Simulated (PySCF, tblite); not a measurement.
# C₃₀H₉₀F₂Si₁₅: electronic excitations, NMR shifts, part 2 of 2

tblite 0.8.0 and PySCF 2.14.0. Atoms count from 0. The steps go on from the part before.

## Step 4: NMR shifts: GIAO KT3/pcSseg-1

The job: settings as JSON, then the geometry in Å.

```
{"job": {"kind": "nmr", "basis": "pcSseg-1", "pop": false, "xc": "KT3"}, "charge": 0, "multiplicity": 1}
C    -13.072460    -0.166295     2.740335
Si   -12.711060     1.299946     1.581159
C    -12.141788     2.797847     2.608877
F    -14.192925     1.741288     1.040996
Si   -11.279219     0.790377    -0.208822
C    -11.879505    -0.846888    -1.008423
C    -11.459985     2.135142    -1.564011
Si    -8.974388     0.546034     0.303651
C     -8.868226    -0.339416     2.005008
C     -8.258928     2.299415     0.620972
Si    -7.485351    -0.553588    -1.185478
C     -7.936856     0.022834    -2.960359
C     -7.914248    -2.424966    -1.152286
Si    -5.128860    -0.367066    -0.947498
C     -4.783201    -0.523591     0.934383
C     -4.664486     1.441172    -1.396319
Si    -3.584334    -1.774015    -2.074432
C     -4.216320    -1.963275    -3.883408
C     -3.711333    -3.529802    -1.308355
Si    -1.261780    -1.181030    -2.085560
C     -0.266459    -2.545938    -3.006513
C     -1.067736     0.377587    -3.190005
Si    -0.167189    -0.735595    -0.022900
C     -0.862122    -1.972495     1.271666
C     -0.779553     0.996314     0.538309
Si     2.192053    -0.745350     0.244209
C      2.878020     0.589118    -0.953832
C      2.810293    -2.435926    -0.428242
Si     3.284386    -0.439174     2.330917
C      3.152741    -2.102619     3.282679
C      2.224651     0.784112     3.372418
Si     5.578422     0.256738     2.355136
C      6.213633     0.203424     4.169614
C      5.616089     2.109170     1.860817
Si     7.174192    -0.867503     1.020338
C      7.013513    -2.730972     1.468518
C      6.612935    -0.768129    -0.811394
Si     9.470981    -0.220734     0.955640
C     10.548552    -1.762364     0.542646
C     10.011314     0.308120     2.716335
Si    10.122664     1.497743    -0.547190
C     10.062296     0.814491    -2.338788
C      8.782575     2.869246    -0.486486
Si    12.207063     2.514399    -0.220095
C     13.669074     1.295061    -0.147185
C     12.714408     4.020337    -1.278537
F     12.130848     3.116206     1.302245
H    -13.510658    -0.996165     2.193921
H    -13.769034     0.108979     3.528013
H    -12.166387    -0.530035     3.214156
H    -12.010375     3.675381     1.982337
H    -12.868057     3.052056     3.376584
H    -11.194899     2.603166     3.102735
H    -11.322129    -1.077280    -1.911346
H    -12.930071    -0.796322    -1.279398
H    -11.758392    -1.684811    -0.328459
H    -11.108832     3.099352    -1.209176
H    -10.882694     1.884618    -2.449119
H    -12.494658     2.257951    -1.870995
H     -7.841048    -0.442083     2.340134
H     -9.406691     0.207073     2.773547
H     -9.292718    -1.336826     1.954008
H     -7.246899     2.258391     1.011964
H     -8.230954     2.881875    -0.294254
H     -8.860389     2.849303     1.338220
H     -7.746733     1.083683    -3.086309
H     -7.353096    -0.503846    -3.708503
H     -8.984841    -0.151647    -3.183215
H     -7.669315    -2.865736    -0.191420
H     -8.972443    -2.590617    -1.327190
H     -7.369132    -2.974944    -1.913169
H     -5.019782    -1.521065     1.291016
H     -5.379981     0.177664     1.509473
H     -3.741719    -0.331077     1.170643
H     -4.784159     1.621408    -2.459691
H     -5.292376     2.156551    -0.874863
H     -3.634039     1.668539    -1.141874
H     -4.223293    -1.005230    -4.393910
H     -5.225923    -2.362458    -3.923616
H     -3.581329    -2.632182    -4.456430
H     -3.370112    -3.529013    -0.278685
H     -3.105073    -4.248546    -1.850683
H     -4.732660    -3.897482    -1.311941
H     -0.220744    -3.460496    -2.424182
H      0.754043    -2.234383    -3.208611
H     -0.723326    -2.789488    -3.960919
H     -0.026305     0.671682    -3.278021
H     -1.443378     0.209079    -4.194380
H     -1.609161     1.221583    -2.776822
H     -1.946297    -1.953765     1.314997
H     -0.563589    -2.987992     1.031929
H     -0.494166    -1.753128     2.269233
H     -0.436053     1.241053     1.538061
H     -0.411391     1.768705    -0.129264
H     -1.863147     1.061483     0.543120
H      3.962475     0.609168    -0.966825
H      2.543940     0.420130    -1.972784
H      2.538437     1.577525    -0.661528
H      2.608548    -2.550517    -1.487921
H      3.879058    -2.562850    -0.286866
H      2.319368    -3.256135     0.085366
H      3.547614    -2.025543     4.290808
H      2.119971    -2.427950     3.362871
H      3.701140    -2.889888     2.776746
H      2.161005     1.755150     2.891810
H      2.652662     0.936183     4.358750
H      1.210790     0.420154     3.513258
H      5.563292     0.766365     4.832497
H      7.212422     0.618576     4.264628
H      6.247969    -0.817285     4.537371
H      4.972269     2.704399     2.500272
H      5.277043     2.249251     0.839823
H      6.617173     2.522679     1.932159
H      7.331845    -2.918276     2.489147
H      7.621697    -3.351877     0.818180
H      5.987088    -3.076078     1.379539
H      6.601991     0.258561    -1.162845
H      7.283519    -1.324281    -1.459334
H      5.617189    -1.173172    -0.954147
H     11.608597    -1.525158     0.524089
H     10.404023    -2.549316     1.276516
H     10.289213    -2.171421    -0.428970
H      9.814693    -0.469273     3.448396
H      9.485488     1.201857     3.035386
H     11.072867     0.531677     2.754036
H      9.072748     0.431117    -2.564672
H     10.289997     1.575884    -3.079447
H     10.766549     0.000802    -2.480623
H      8.948670     3.626122    -1.247838
H      8.783866     3.373134     0.474921
H      7.786705     2.465650    -0.642983
H     13.838424     0.814070    -1.105336
H     13.484683     0.513866     0.584639
H     14.590904     1.794837     0.138416
H     12.887850     3.738063    -2.312663
H     11.939018     4.781364    -1.271377
H     13.625513     4.481413    -0.903631
```

Level: GIAO KT3/pcSseg-1 NMR shielding, non-relativistic, gas phase.

What it wrote:

```text
start: PBE on a coarse grid of 107135 points
cycle   1  E = -5733.6427191809  dE =  1.379e+00  |g| = 2.451e+00  |ddm| = 1.061e+01
cycle   2  E = -5731.0822736261  dE =  2.560e+00  |g| = 3.957e+00  |ddm| = 6.056e+00
cycle   3  E = -5735.1069643214  dE = -4.025e+00  |g| = 4.329e-01  |ddm| = 4.389e+00
cycle   4  E = -5735.1415365603  dE = -3.457e-02  |g| = 1.462e-01  |ddm| = 6.618e-01
cycle   5  E = -5735.1450952957  dE = -3.559e-03  |g| = 4.125e-02  |ddm| = 1.769e-01
cycle   6  E = -5735.1456512423  dE = -5.559e-04  |g| = 1.184e-02  |ddm| = 9.080e-02
cycle   7  E = -5735.1456775804  dE = -2.634e-05  |g| = 3.374e-03  |ddm| = 2.128e-02
final grid: 894200 points
cycle   8  E = -5796.1552505381  dE = -1.643e-01  |g| = 5.264e-01  |ddm| = 1.308e+00
cycle   9  E = -5796.1358493867  dE =  1.940e-02  |g| = 5.323e-01  |ddm| = 9.026e-01
cycle  10  E = -5796.1660778653  dE = -3.023e-02  |g| = 2.518e-01  |ddm| = 7.734e-01
cycle  11  E = -5796.1757709161  dE = -9.693e-03  |g| = 1.144e-02  |ddm| = 2.410e-01
cycle  12  E = -5796.1757980331  dE = -2.712e-05  |g| = 6.466e-03  |ddm| = 2.890e-02
cycle  13  E = -5796.1758143161  dE = -1.628e-05  |g| = 1.631e-03  |ddm| = 1.156e-02
cycle  14  E = -5796.1758107366  dE =  3.580e-06  |g| = 4.458e-04  |ddm| = 2.967e-03
cycle  15  E = -5796.1758143161  dE = -3.580e-06  |g| = 1.648e-04  |ddm| = 7.628e-04
cycle  16  E = -5796.1758098005  dE =  4.516e-06  |g| = 2.979e-05  |ddm| = 2.839e-04
converged SCF energy = -5796.1758098005

GIAO shielding tensors (ppm)
atom      isotropic    diamagn.    paramagn.     s11        s22        s33       span
  0 C      180.664     249.835     -69.171    166.658    184.906    190.428     23.770
  1 Si     321.327     868.475    -547.148    288.082    300.360    375.540     87.459
  2 C      180.406     258.407     -78.002    167.049    184.561    189.607     22.558
  3 F      364.451     416.744     -52.293    344.837    369.625    378.892     34.055
  4 Si     400.318     891.425    -491.107    378.875    398.832    423.248     44.373
  5 C      187.339     252.032     -64.694    185.393    187.570    189.052      3.659
  6 C      187.811     253.295     -65.484    184.894    188.955    189.583      4.690
  7 Si     393.311     897.843    -504.532    369.746    381.905    428.284     58.538
  8 C      184.649     264.503     -79.854    179.862    186.438    187.648      7.786
  9 C      185.249     268.586     -83.337    182.175    186.584    186.987      4.812
 10 Si     386.960     894.502    -507.542    359.895    375.069    425.917     66.022
 11 C      184.520     261.823     -77.303    179.330    186.464    187.766      8.436
 12 C      184.495     262.792     -78.296    179.424    186.320    187.742      8.318
 13 Si     391.248     899.238    -507.990    365.444    377.354    430.946     65.501
 14 C      184.312     270.724     -86.413    180.110    184.287    188.538      8.428
 15 C      184.467     269.301     -84.834    178.954    186.316    188.132      9.178
 16 Si     383.080     896.038    -512.958    358.284    387.323    403.634     45.351
 17 C      185.821     261.651     -75.830    182.152    186.959    188.353      6.202
 18 C      185.075     265.259     -80.184    180.599    186.038    188.587      7.988
 19 Si     382.616     898.747    -516.131    359.414    386.622    401.811     42.397
 20 C      185.134     264.155     -79.021    181.614    186.665    187.125      5.511
 21 C      184.631     267.811     -83.179    180.035    185.844    188.015      7.981
 22 Si     391.785     900.641    -508.856    368.711    373.786    432.859     64.149
 23 C      184.444     269.161     -84.717    178.461    186.422    188.450      9.989
 24 C      184.993     272.797     -87.803    180.304    186.431    188.245      7.941
 25 Si     391.806     900.311    -508.505    367.374    373.322    434.723     67.349
 26 C      184.209     272.887     -88.679    178.126    186.907    187.594      9.468
 27 C      184.952     268.880     -83.927    180.331    186.832    187.693      7.362
 28 Si     382.710     899.079    -516.370    358.951    387.844    401.333     42.381
 29 C      184.780     264.077     -79.297    180.390    185.851    188.098      7.708
 30 C      185.104     267.254     -82.150    181.750    186.541    187.022      5.271
 31 Si     387.751     895.968    -508.217    368.052    384.570    410.631     42.579
 32 C      186.332     260.893     -74.561    182.035    187.858    189.102      7.067
 33 C      184.759     269.866     -85.107    179.781    186.047    188.448      8.667
 34 Si     392.246     896.839    -504.593    360.907    397.678    418.153     57.245
 35 C      185.414     259.953     -74.539    180.477    187.604    188.161      7.685
 36 C      183.020     270.753     -87.734    177.730    183.047    188.283     10.553
 37 Si     387.831     889.758    -501.926    365.574    386.168    411.751     46.177
 38 C      185.723     255.868     -70.145    182.241    186.172    188.755      6.514
 39 C      184.237     256.825     -72.588    181.296    184.207    187.207      5.911
 40 Si     404.847     895.728    -490.881    379.773    401.337    433.431     53.658
 41 C      187.584     259.243     -71.659    185.611    188.153    188.989      3.378
 42 C      186.124     268.051     -81.927    184.339    186.534    187.499      3.160
 43 Si     316.590     881.444    -564.854    285.615    297.673    366.482     80.867
 44 C      179.999     247.255     -67.256    172.874    176.940    190.183     17.309
 45 C      181.589     252.328     -70.739    170.768    181.906    192.094     21.325
 46 F      367.776     476.733    -108.957    339.400    364.572    399.357     59.957
 47 H       31.188      20.516      10.671     26.832     30.270     36.460      9.628
 48 H       31.165      10.983      20.182     26.875     28.009     38.611     11.737
 49 H       31.974      42.619     -10.645     27.378     31.200     37.345      9.968
 50 H       31.196      33.475      -2.279     27.170     30.376     36.041      8.871
 51 H       31.198      15.547      15.651     26.753     28.113     38.728     11.975
 52 H       31.939      49.433     -17.493     27.571     31.169     37.078      9.507
 53 H       31.510      36.984      -5.475     26.322     30.781     37.426     11.104
 54 H       31.346      17.123      14.223     26.214     28.673     39.149     12.936
 55 H       31.595      35.222      -3.626     28.467     29.676     36.644      8.177
 56 H       31.541      35.583      -4.041     27.816     29.678     37.129      9.313
 57 H       31.557      37.964      -6.407     26.155     30.853     37.663     11.507
 58 H       31.295      18.960      12.335     26.098     28.630     39.157     13.059
 59 H       31.524      50.172     -18.648     25.255     30.413     38.903     13.648
 60 H       31.888      40.966      -9.079     26.657     30.099     38.908     12.251
 61 H       31.621      40.420      -8.799     28.400     30.038     36.424      8.023
 62 H       31.520      53.539     -22.019     25.875     30.153     38.531     12.656
 63 H       31.547      45.938     -14.391     28.312     30.169     36.158      7.846
 64 H       31.681      42.364     -10.682     25.862     30.096     39.085     13.223
 65 H       31.480      42.052     -10.572     28.414     30.133     35.893      7.479
 66 H       31.580      41.060      -9.479     25.591     30.717     38.434     12.844
 67 H       31.562      32.456      -0.894     25.922     30.063     38.699     12.777
 68 H       31.508      43.856     -12.349     28.589     30.089     35.845      7.255
 69 H       31.595      33.951      -2.357     25.559     30.117     39.107     13.548
 70 H       31.580      41.743     -10.163     26.049     30.656     38.033     11.985
 71 H       31.549      46.194     -14.645     27.833     31.198     35.618      7.785
 72 H       31.511      46.576     -15.066     25.444     30.464     38.624     13.180
 73 H       31.384      53.338     -21.954     24.955     28.081     41.117     16.162
 74 H       31.563      45.520     -13.957     27.961     30.584     36.143      8.182
 75 H       31.552      46.171     -14.619     25.502     30.284     38.870     13.368
 76 H       31.538      52.035     -20.497     25.736     29.069     39.807     14.071
 77 H       31.508      41.697     -10.188     28.654     29.378     36.493      7.838
 78 H       31.481      36.144      -4.663     25.971     30.233     38.240     12.270
 79 H       31.435      38.675      -7.240     25.554     30.411     38.339     12.785
 80 H       31.606      46.532     -14.926     28.152     29.933     36.731      8.579
 81 H       31.540      40.987      -9.446     26.667     30.184     37.770     11.102
 82 H       31.571      39.176      -7.606     25.734     30.105     38.873     13.139
 83 H       31.531      43.787     -12.257     28.442     29.821     36.330      7.889
 84 H       31.512      44.644     -13.132     26.083     30.039     38.414     12.332
 85 H       31.443      39.294      -7.851     25.434     30.581     38.315     12.881
 86 H       31.586      46.965     -15.379     25.791     30.183     38.785     12.994
 87 H       31.531      42.046     -10.515     26.729     30.040     37.824     11.096
 88 H       31.586      47.572     -15.985     28.201     29.783     36.775      8.575
 89 H       31.467      47.769     -16.303     25.399     28.596     40.405     15.006
 90 H       31.544      46.005     -14.462     27.764     31.020     35.846      8.082
 91 H       31.568      46.780     -15.212     25.638     30.870     38.197     12.560
 92 H       31.576      49.683     -18.108     25.350     30.764     38.614     13.264
 93 H       31.559      50.376     -18.817     27.975     30.867     35.835      7.860
 94 H       31.432      49.948     -18.516     25.048     28.323     40.924     15.876
 95 H       31.454      49.716     -18.261     25.115     28.127     41.122     16.007
 96 H       31.638      49.231     -17.593     25.613     31.213     38.088     12.474
 97 H       31.577      51.120     -19.543     27.577     31.495     35.658      8.081
 98 H       31.628      46.189     -14.560     25.893     30.738     38.254     12.361
 99 H       31.434      44.379     -12.945     25.292     28.798     40.211     14.919
100 H       31.581      46.109     -14.528     27.869     30.576     36.297      8.428
101 H       31.501      39.016      -7.515     26.486     30.081     37.938     11.452
102 H       31.569      45.143     -13.574     25.808     30.275     38.623     12.815
103 H       31.602      42.139     -10.537     28.539     29.752     36.516      7.977
104 H       31.494      48.031     -16.537     28.365     29.956     36.163      7.798
105 H       31.429      40.743      -9.314     25.559     30.440     38.287     12.728
106 H       31.461      47.760     -16.299     26.010     29.994     38.379     12.368
107 H       31.483      40.203      -8.720     25.824     30.393     38.232     12.407
108 H       31.480      35.798      -4.318     25.339     30.212     38.888     13.549
109 H       31.561      38.637      -7.076     28.217     29.463     37.003      8.786
110 H       31.486      46.230     -14.744     26.335     30.509     37.614     11.279
111 H       31.652      51.815     -20.163     28.066     30.762     36.127      8.061
112 H       31.540      42.347     -10.808     26.225     28.948     39.446     13.220
113 H       31.528      36.098      -4.570     28.163     29.140     37.279      9.116
114 H       31.485      36.564      -5.080     26.055     30.261     38.137     12.082
115 H       31.500      46.252     -14.751     25.789     29.871     38.842     13.052
116 H       31.586      48.785     -17.199     27.383     31.621     35.753      8.370
117 H       31.500      41.107      -9.607     26.460     30.734     37.307     10.847
118 H       31.415      52.898     -21.483     25.320     27.642     41.283     15.963
119 H       31.490      25.615       5.875     25.852     29.643     38.976     13.124
120 H       31.475      32.141      -0.666     26.077     30.561     37.786     11.710
121 H       31.501      38.026      -6.525     28.150     29.639     36.713      8.562
122 H       31.538      34.754      -3.216     26.889     30.349     37.375     10.486
123 H       31.461      40.788      -9.327     28.005     30.313     36.064      8.059
124 H       31.327      26.153       5.174     25.701     29.519     38.760     13.058
125 H       31.585      47.680     -16.094     25.689     30.781     38.286     12.597
126 H       31.783      35.314      -3.531     27.029     29.241     39.078     12.049
127 H       31.795      32.752      -0.957     28.293     29.348     37.745      9.452
128 H       31.501      42.077     -10.577     25.977     29.885     38.640     12.663
129 H       31.414      43.630     -12.216     27.683     30.246     36.314      8.631
130 H       31.530      53.378     -21.848     26.013     29.034     39.543     13.530
131 H       31.808      22.962       8.846     28.109     30.230     37.083      8.974
132 H       31.284      30.725       0.558     26.132     31.369     36.351     10.220
133 H       31.198       5.859      25.339     26.724     28.294     38.577     11.853
134 H       31.808      25.703       6.104     27.835     29.874     37.714      9.879
135 H       31.151      39.366      -8.215     26.032     30.811     36.610     10.578
136 H       31.140      10.161      20.979     26.805     28.291     38.325     11.520
```

It took 87 s on 8 threads of Arm Neoverse V2, shared host; peak memory 4.9 GiB.

The references, computed at this level on geometries of the same kind, shield at (ppm): ¹H TMS 31.76, ¹³C TMS 184.7, ²⁹Si TMS 361.7, ¹⁹F CFCl3 142.4. Their shielding less the atom's gives the shift. The references are single molecules in the gas phase, so shifts against H2O, NH3, PH3, H3PO4 or CFCl3 are not on the usual liquid scales and can be off by tens of ppm. Atoms listed in one row are averaged.

```csv
atoms,environment,σ (ppm),δ (ppm)
"C0, C2, C44, C45",methyl carbon bonded to Si,180.7,4.1
"C11, C12, C35, C36",methyl carbon bonded to Si,184.4,0.4
"C23, C24",methyl carbon bonded to Si,184.7,0.0
"C20, C21, C26, C27",methyl carbon bonded to Si,184.7,0.0
"C8, C9, C38, C39",methyl carbon bonded to Si,185.0,-0.2
"C14, C15, C32, C33",methyl carbon bonded to Si,185.0,-0.2
"C17, C18, C29, C30",methyl carbon bonded to Si,185.2,-0.5
"C5, C6, C41, C42",methyl carbon bonded to Si,187.2,-2.5
"H47, H48, H49, H50, H51 and 7 more",hydrogen on a methyl carbon bonded to Si,31.42,0.34
"H77, H78, H79, H80, H81 and 7 more",hydrogen on a methyl carbon bonded to Si,31.52,0.24
"H89, H90, H91, H92, H93, H94",hydrogen on a methyl carbon bonded to Si,31.52,0.24
"H71, H72, H73, H74, H75 and 7 more",hydrogen on a methyl carbon bonded to Si,31.52,0.24
"H65, H66, H67, H68, H69 and 7 more",hydrogen on a methyl carbon bonded to Si,31.53,0.23
"H53, H54, H55, H56, H57 and 7 more",hydrogen on a methyl carbon bonded to Si,31.54,0.22
"H83, H84, H85, H86, H87 and 7 more",hydrogen on a methyl carbon bonded to Si,31.54,0.22
"H59, H60, H61, H62, H63 and 7 more",hydrogen on a methyl carbon bonded to Si,31.55,0.21
"Si1, Si43","silicon bonded to 2 C, F, Si",319.0,42.7
"Si16, Si28","silicon bonded to 2 C, 2 Si",382.9,-21.2
"Si19, Si25","silicon bonded to 2 C, 2 Si",387.2,-25.5
"Si13, Si31","silicon bonded to 2 C, 2 Si",389.5,-27.8
"Si10, Si34","silicon bonded to 2 C, 2 Si",389.6,-27.9
"Si7, Si37","silicon bonded to 2 C, 2 Si",390.6,-28.9
Si22,"silicon bonded to 2 C, 2 Si",391.8,-30.1
"Si4, Si40","silicon bonded to 2 C, 2 Si",402.6,-40.9
"F3, F46",fluorine bonded to Si,366.1,-223.7
```

## Step 5: Outcome

What follows sums up all 2 parts.

| quantity | value |
| --- | --- |
| lowest singlet (PBE0/6-31G*) | 4.56 eV (272 nm), f = 2.470 |
| ¹³C shifts against TMS (KT3/pcSseg-1, means over atoms taken as alike) | 4.1, 0.4, 0.0, 0.0, -0.2, -0.2, -0.5, -2.5 ppm |
| ¹H shifts against TMS (KT3/pcSseg-1, means over atoms taken as alike) | 0.34, 0.24, 0.24, 0.24, 0.23, 0.22, 0.22, 0.21 ppm |
| ²⁹Si shifts against TMS (KT3/pcSseg-1, means over atoms taken as alike) | 42.7, -21.2, -25.5, -27.8, -27.9, -28.9, -30.1, -40.9 ppm |
| ¹⁹F shifts against CFCl3 (KT3/pcSseg-1, means over atoms taken as alike) | -223.7 ppm |

In words: The lowest singlet, at 4.56 eV, is HOMO→LUMO 0.65, HOMO−1→LUMO 0.14 and is bright. At KT3/pcSseg-1: Shielding is most anisotropic at Si1, Si43 (span 84 ppm, paramagnetic term -556 ppm).
